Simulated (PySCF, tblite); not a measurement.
# C₃H₆GeN radical: geometry, infrared bands and EPR parameters

What infrared bands and EPR parameters should C₃H₆GeN radical (`[H]/N=C\[C]=[CH]/[GeH3]`) show?

Computed with tblite 0.8.0 and PySCF 2.14.0, with density-fitted response routines of our own, on a single molecule in the gas phase. Atoms count from 0, in the outputs and in this text.

### Step 1. The molecule as given

11 atoms, charge 0, multiplicity 2; geometry from: force field or distance geometry start.

Bonds of the start (Å): N0–C1 1.26, C1–C2 1.41, C2–C3 1.29, C3–Ge4 1.89, N0–H5 0.99, C1–H6 1.12, C3–H7 1.09, Ge4–H8 1.55, Ge4–H9 1.55, Ge4–H10 1.58.

### Step 2. Relaxing the molecule with GFN2-xTB

What the job is given:

```
{"job": {"kind": "relax", "xc": "GFN2-xTB", "basis": "xTB"}, "charge": 0, "multiplicity": 2}
N      1.715700    -0.815800     0.073400
C      1.700400     0.440300     0.156400
C      0.654300     1.392700     0.171200
C     -0.620400     1.207700     0.060800
Ge    -1.333700    -0.537800    -0.101000
H      1.096500    -1.581600    -0.024300
H      2.720200     0.892500     0.261400
H     -1.303700     2.056000     0.091800
H     -1.013700    -1.474100     1.090600
H     -2.860500    -0.480900    -0.348100
H     -0.749600    -1.096400    -1.458000
```

Started as:

```sh
$ OMP_NUM_THREADS=1 python probes_run.py task.json out
```

The driver reads the jobs from task.json and runs them one after another.

What it wrote:

```text
step      E/eV     max force
  0    -384.73526    2.123
  1    -384.88439    1.583
  2    -384.98532    1.509
  3    -385.05757    1.167
  4    -385.11315    0.810
  5    -385.17716    1.011
  6    -385.21440    0.814
  7    -385.23545    0.426
  8    -385.25025    0.451
  9    -385.27231    0.466
 10    -385.29789    0.490
 11    -385.31490    0.378
 12    -385.32422    0.253
 13    -385.33027    0.244
 14    -385.33614    0.223
 15    -385.34275    0.210
 16    -385.34892    0.214
 17    -385.35459    0.319
 18    -385.35991    0.272
 19    -385.36408    0.161
 20    -385.36679    0.161
 21    -385.36885    0.167
 22    -385.37152    0.220
 23    -385.37650    0.267
 24    -385.38434    0.384
 25    -385.39353    0.384
 26    -385.40105    0.226
 27    -385.40470    0.196
 28    -385.40767    0.179
 29    -385.41328    0.205
 30    -385.42055    0.276
 31    -385.43007    0.303
 32    -385.44425    0.400
 33    -385.46555    0.512
 34    -385.49502    0.643
 35    -385.53842    0.725
 36    -385.54926    1.146
 37    -385.60671    0.540
 38    -385.62912    0.335
 39    -385.64671    0.323
 40    -385.65910    0.402
 41    -385.68456    0.389
 42    -385.70604    0.417
 43    -385.71640    0.499
 44    -385.73071    0.407
 45    -385.74497    0.337
 46    -385.76630    0.426
 47    -385.78756    0.365
 48    -385.80110    0.301
 49    -385.80828    0.325
 50    -385.81490    0.349
 51    -385.82046    0.234
 52    -385.83393    0.259
 53    -385.84010    0.261
 54    -385.84643    0.229
 55    -385.84858    0.156
 56    -385.85023    0.104
 57    -385.85176    0.139
 58    -385.85330    0.127
 59    -385.85445    0.127
 60    -385.85521    0.078
 61    -385.85583    0.108
 62    -385.85637    0.068
 63    -385.85688    0.057
 64    -385.85727    0.068
 65    -385.85778    0.071
 66    -385.85839    0.088
 67    -385.85910    0.091
 68    -385.85979    0.076
 69    -385.86036    0.064
 70    -385.86082    0.050
 71    -385.86121    0.044
 72    -385.86148    0.039
 73    -385.86166    0.036
 74    -385.86181    0.032
 75    -385.86200    0.046
 76    -385.86227    0.050
 77    -385.86264    0.069
 78    -385.86294    0.055
 79    -385.86316    0.037
 80    -385.86331    0.036
 81    -385.86344    0.034
 82    -385.86363    0.038
 83    -385.86388    0.057
 84    -385.86411    0.054
 85    -385.86423    0.033
 86    -385.86428    0.022
 87    -385.86432    0.020
 88    -385.86435    0.017
 89    -385.86439    0.020
 90    -385.86444    0.017
 91    -385.86449    0.019
 92    -385.86453    0.016
 93    -385.86457    0.017
 94    -385.86461    0.019
 95    -385.86468    0.027
 96    -385.86480    0.035
 97    -385.86492    0.030
 98    -385.86501    0.026
 99    -385.86509    0.024
100    -385.86519    0.025
101    -385.86540    0.032
102    -385.86577    0.046
103    -385.86622    0.049
104    -385.86650    0.039
105    -385.86661    0.041
106    -385.86667    0.034
107    -385.86673    0.030
108    -385.86694    0.024
109    -385.86722    0.036
110    -385.86775    0.050
111    -385.86865    0.072
112    -385.86939    0.077
113    -385.87006    0.061
114    -385.87075    0.066
115    -385.87120    0.041
116    -385.87133    0.055
117    -385.87159    0.031
118    -385.87169    0.022
119    -385.87177    0.014
120    -385.87178    0.008
```

Along the way: (not every step is listed)

```csv
step,energy from step 0 (eV),largest force (eV/Å)
0,0.0000,2.1235
1,-0.1491,1.5830
2,-0.2501,1.5094
3,-0.3223,1.1674
4,-0.3779,0.8101
5,-0.4419,1.0108
6,-0.4791,0.8135
7,-0.5002,0.4260
8,-0.5150,0.4508
18,-0.6247,0.2724
28,-0.6724,0.1794
38,-0.8939,0.3352
48,-1.0658,0.3008
58,-1.1180,0.1270
68,-1.1245,0.0761
78,-1.1277,0.0552
88,-1.1291,0.0168
98,-1.1298,0.0259
108,-1.1317,0.0244
115,-1.1359,0.0411
116,-1.1361,0.0546
117,-1.1363,0.0310
118,-1.1364,0.0216
119,-1.1365,0.0136
120,-1.1365,0.0082
```

Distances of close pairs at the start and the end, largest changes first:

```csv
bond,before (Å),after (Å),change (Å)
Ge4–H10,1.579,1.492,-0.088
C3–Ge4,1.893,1.975,+0.082
C1–C2,1.415,1.364,-0.051
Ge4–H8,1.549,1.498,-0.051
Ge4–H9,1.548,1.498,-0.050
N0–C1,1.259,1.298,+0.039
C1–H6,1.120,1.088,-0.032
N0–H5,0.990,1.020,+0.030
```

The final coordinates are the input of the step that follows.

### Step 3. Harmonic vibrations with GFN2-xTB

What the job is given:

```
{"job": {"kind": "ir", "xc": "GFN2-xTB", "basis": "xTB"}, "charge": 0, "multiplicity": 2}
N      2.784979    -0.318508     0.498808
C      1.974684     0.516815    -0.076399
C      0.654798     0.699924     0.214727
C     -0.608104     0.655932     0.440328
Ge    -1.858863    -0.555918    -0.490397
H      2.339280    -0.874124     1.228813
H      2.412110     1.142795    -0.851608
H     -1.095810     1.309216     1.156847
H     -2.555977    -1.411783     0.522656
H     -2.898932     0.258427    -1.196793
H     -1.142740    -1.420106    -1.472945
```

What it wrote:

```text
mode    cm-1     km/mol
  1      57.2      1.99
  2      69.1      0.27
  3     150.1      0.66
  4     185.7      0.91
  5     278.5      0.36
  6     446.6     31.76
  7     465.2     39.22
  8     562.7     57.92
  9     582.9     11.57
 10     650.3     57.66
 11     677.4     82.82
 12     749.9    485.20
 13     833.5     98.75
 14     845.3    150.08
 15     964.1     42.36
 16     998.4     17.01
 17    1093.1     55.86
 18    1160.8     70.67
 19    1328.8     37.60
 20    1448.5    113.97
 21    1903.2     99.75
 22    1964.3    127.50
 23    2045.1    458.20
 24    2087.2    404.84
 25    2941.7     10.64
 26    2978.6     30.88
 27    3313.9     29.01
```

The strongest bands and the atoms that carry them (share of the mass-weighted mode):

```csv
cm⁻¹,km/mol,atoms
750,485.2,"H10 33 %, H8 31 %, H9 31 %"
834,98.8,"H10 54 %, H9 23 %, H8 20 %"
845,150.1,"H8 46 %, H9 44 %"
1448,114.0,"C1 59 %, N0 36 %"
1903,99.8,"C2 65 %, C3 28 %"
1964,127.5,"H8 42 %, H9 40 %, H10 17 %"
2045,458.2,"H9 50 %, H8 49 %"
2087,404.8,H10 81 %
```

### Step 4. EPR parameters: B3LYP/def2-TZVP-core+pcH-1

The job, as its differences from that of step 3:

```diff
@@ -1,2 +1,2 @@
-{"job": {"kind": "ir", "xc": "GFN2-xTB", "basis": "xTB"}, "charge": 0, "multiplicity": 2}
+{"job": {"kind": "epr", "basis": "pcH-1"}, "charge": 0, "multiplicity": 2}
 N      2.784979    -0.318508     0.498808
```

Level: UKS B3LYP, def2-TZVP-core on Ge, pcH-1 on C H N, non-relativistic, mean-field spin-orbit, GIAO.

What it wrote:

```text
UKS, coarse grid
  cycle   1  E = -2249.53742500  |g| = 1.34e+00
  cycle   2  E = -2249.41573202  |g| = 9.97e-01
  cycle   3  E = -2249.53536571  |g| = 5.40e-01
  cycle   4  E = -2249.62271740  |g| = 2.23e-01
  cycle   5  E = -2249.64284124  |g| = 3.03e-02
  cycle   6  E = -2249.64336938  |g| = 1.50e-02
  cycle   7  E = -2249.64349308  |g| = 7.32e-03
  cycle   8  E = -2249.64354692  |g| = 3.39e-03
  cycle   9  E = -2249.64355805  |g| = 1.42e-03
  cycle  10  E = -2249.64355997  |g| = 5.15e-04
UKS, final grid
  cycle   1  E = -2249.64354994  |g| = 3.17e-04
  cycle   2  E = -2249.64354996  |g| = 3.95e-04
  cycle   3  E = -2249.64355004  |g| = 1.05e-04
  cycle   4  E = -2249.64355006  |g| = 8.50e-05
  cycle   5  E = -2249.64355007  |g| = 3.20e-05
  cycle   6  E = -2249.64355007  |g| = 1.84e-05
E = -2249.64355007 Eh   <S^2> = 0.7728 (exact 0.7500)
g shifts (ppm)      1          2          3
  rmc          -187       -187       -187
  gc              4         33         38
  oz_so          -6       1329       2103
  total        -189       1174       1954
hyperfine (MHz)  atom isotope    a_iso     a_fc   dipolar eigenvalues
    0   14N      17.96      17.94    -24.14    -24.07     48.21
    1   13C     -41.90     -41.94    -23.37      7.66     15.71
    2   13C      55.59      55.71    -55.52    -42.95     98.47
    3   13C     -41.55     -41.55    -10.19      2.66      7.53
    4  73Ge     -46.97     -47.43     -8.57      4.20      4.36
    5    1H     -33.83     -33.89    -24.91     -7.02     31.93
    6    1H       8.13       8.12     -5.65      0.46      5.19
    7    1H     137.88     137.88     -3.49     -2.77      6.26
    8    1H       8.95       8.93     -1.49     -0.48      1.96
    9    1H       7.99       7.97     -1.53     -0.46      1.98
   10    1H      -1.01      -1.02     -2.26     -0.77      3.03
```

Wall time 1.8 min (1 thread of Arm Neoverse V1, shared host); peak memory 0.9 GiB.

Principal g values 2.00213, 2.00349, 2.00427; g(iso) = 2.00330, against 2.00232 for a free electron.

Hyperfine couplings; where a row names several nuclei, a(iso) is their mean (it holds for fast rotation or exchange) and the dipolar term the largest among them:

```csv
nuclei,isotope,a(iso) (MHz),"a(iso) (G, at g = 2.0023)",largest dipolar term (MHz)
H7,1H,137.9,49.2,6.3
C2,13C,55.6,19.8,98.5
Ge4,73Ge,-47.0,-16.8,-8.6
C1,13C,-41.9,-14.9,-23.4
C3,13C,-41.6,-14.8,-10.2
H5,1H,-33.8,-12.1,31.9
N0,14N,18.0,6.4,48.2
H6,1H,8.1,2.9,-5.7
"H8, H9, H10",1H,5.3,1.9,3.0
```

Mulliken spin populations:

```csv
atom,value (e)
N0,0.54
C1,-0.19
C2,0.64
C3,-0.11
Ge4,0.08
H5,-0.02
H6,0.00
H7,0.06
H8,0.01
H9,0.01
H10,0.00
```

In first order the couplings over 0.8 MHz of 1H, 14N give 96 distinct lines over 82.7 G, if the averaged nuclei exchange fast; the same motion can average rows kept apart here too.

Orbitals, density, ELF and potential are computed afterwards from the orbital file.

ELF in a plane through or near 3 of the atoms.

Values, 10 rows by 14 columns:
```
0.00 0.00 0.00 0.00 0.00 0.00 0.00 0.00 0.00 0.00 0.00 0.00 0.00 0.00
0.00 0.00 0.00 0.00 0.00 0.00 0.00 0.00 0.01 0.00 0.00 0.00 0.00 0.00
0.00 0.00 0.00 0.00 0.04 0.10 0.05 0.19 0.37 0.03 0.00 0.00 0.00 0.00
0.00 0.00 0.00 0.08 0.29 0.68 0.55 0.60 0.72 0.07 0.06 0.21 0.02 0.00
0.00 0.00 0.11 0.32 0.61 0.83 0.27 0.33 0.81 0.36 0.42 0.43 0.09 0.00
0.00 0.18 0.84 0.77 0.80 0.38 0.56 0.39 0.35 0.65 0.21 0.20 0.04 0.00
0.00 0.19 0.86 0.89 0.65 0.08 0.03 0.03 0.29 0.24 0.63 0.38 0.03 0.00
0.00 0.00 0.27 0.44 0.18 0.02 0.00 0.02 0.23 0.19 0.14 0.07 0.01 0.00
0.00 0.00 0.00 0.00 0.00 0.00 0.00 0.00 0.02 0.02 0.01 0.00 0.00 0.00
0.00 0.00 0.00 0.00 0.00 0.00 0.00 0.00 0.00 0.00 0.00 0.00 0.00 0.00
```
The map spans 11.2 Å across and 8.5 Å up, centred on the molecule. Atoms in the plane (x, y in Å): N0 (-2.8, -0.7), C2 (-0.8, 0.6), C3 (0.4, 0.8).

log10 of the density (e/Å³) in the same plane.

Values, 10 rows by 14 columns:
```
-4.0 -4.0 -4.0 -4.0 -4.0 -4.0 -4.0 -4.0 -4.0 -4.0 -4.0 -4.0 -4.0 -4.0
-4.0 -4.0 -4.0 -4.0 -4.0 -3.6 -3.3 -3.0 -3.0 -3.5 -4.0 -4.0 -4.0 -4.0
-4.0 -4.0 -4.0 -3.3 -2.6 -2.1 -1.9 -1.5 -1.6 -2.3 -3.0 -3.3 -3.8 -4.0
-4.0 -4.0 -3.1 -2.1 -1.5 -0.9 -0.6 -0.3 -0.5 -1.4 -1.9 -2.3 -2.9 -3.9
-4.0 -3.2 -2.0 -1.1 -0.4  0.1  0.7  0.9  0.0 -0.6 -0.9 -1.5 -2.3 -3.4
-4.0 -2.2 -1.0  0.3  0.3 -0.4 -0.5 -0.7 -0.3  1.2 -0.1 -1.2 -2.2 -3.4
-4.0 -2.3 -1.0  0.2 -0.1 -1.3 -1.8 -1.7 -0.9 -0.4 -0.5 -1.5 -2.4 -3.6
-4.0 -3.2 -2.0 -1.4 -1.4 -2.2 -2.9 -2.5 -1.7 -1.4 -1.6 -2.2 -3.0 -4.0
-4.0 -4.0 -3.8 -3.1 -3.1 -3.7 -4.0 -3.2 -2.7 -2.5 -2.7 -3.2 -3.9 -4.0
-4.0 -4.0 -4.0 -4.0 -4.0 -4.0 -4.0 -4.0 -3.9 -3.8 -3.8 -4.0 -4.0 -4.0
```
The map spans 11.2 Å across and 8.5 Å up, centred on the molecule. Atoms in the plane (x, y in Å): N0 (-2.8, -0.7), C2 (-0.8, 0.6), C3 (0.4, 0.8).

On the surface of density 0.002 e/bohr³ the electrostatic potential runs from -1.89 V near N0 to 1.34 V near H7.

The spin density lies nearest to C2 38 %; N0 33 %; C1 8 % (beta excess).

### Step 5. Outcome

| quantity | value |
| --- | --- |
| strongest single infrared mode (GFN2-xTB) | 750 cm⁻¹, 485 km/mol |
| zero-point energy (GFN2-xTB) | 44.0 kcal/mol |
| g(iso) (B3LYP) | 2.00330 |
| ⟨S²⟩ | 0.773 (exact 0.75) |
| largest a(iso) (averaged by class) | 1H on H7, 137.9 MHz |
| potential on the surface of density 0.002 e/bohr³, 1st and 99th percentile | -1.89 V and 1.34 V |

In words: Over 120 steps the energy fell by 1.137 eV; of the close pairs, Ge4–H10 changed most, 1.579 to 1.492 Å. No mode is imaginary among the 27: a minimum at this level. The strongest single mode, at 750 cm⁻¹, has its largest shares on H10, H8 and H9 (the list is cut at 3 atoms). GFN2-xTB is a fitted tight-binding method: band positions and strengths are rough. Its intensities can rank the bands wrongly. The largest spin populations lie on C2 (0.64 e), N0 (0.54 e). The isotropic g lies 1.0 ppt above the free-electron value. The hyperfine terms hold no scalar relativity, which the heavier nuclei need. These values are for one conformer; the search (at its own cheap level) found 2 more, at 0.28, 12.44 kcal/mol, and measured spectra average over such forms.
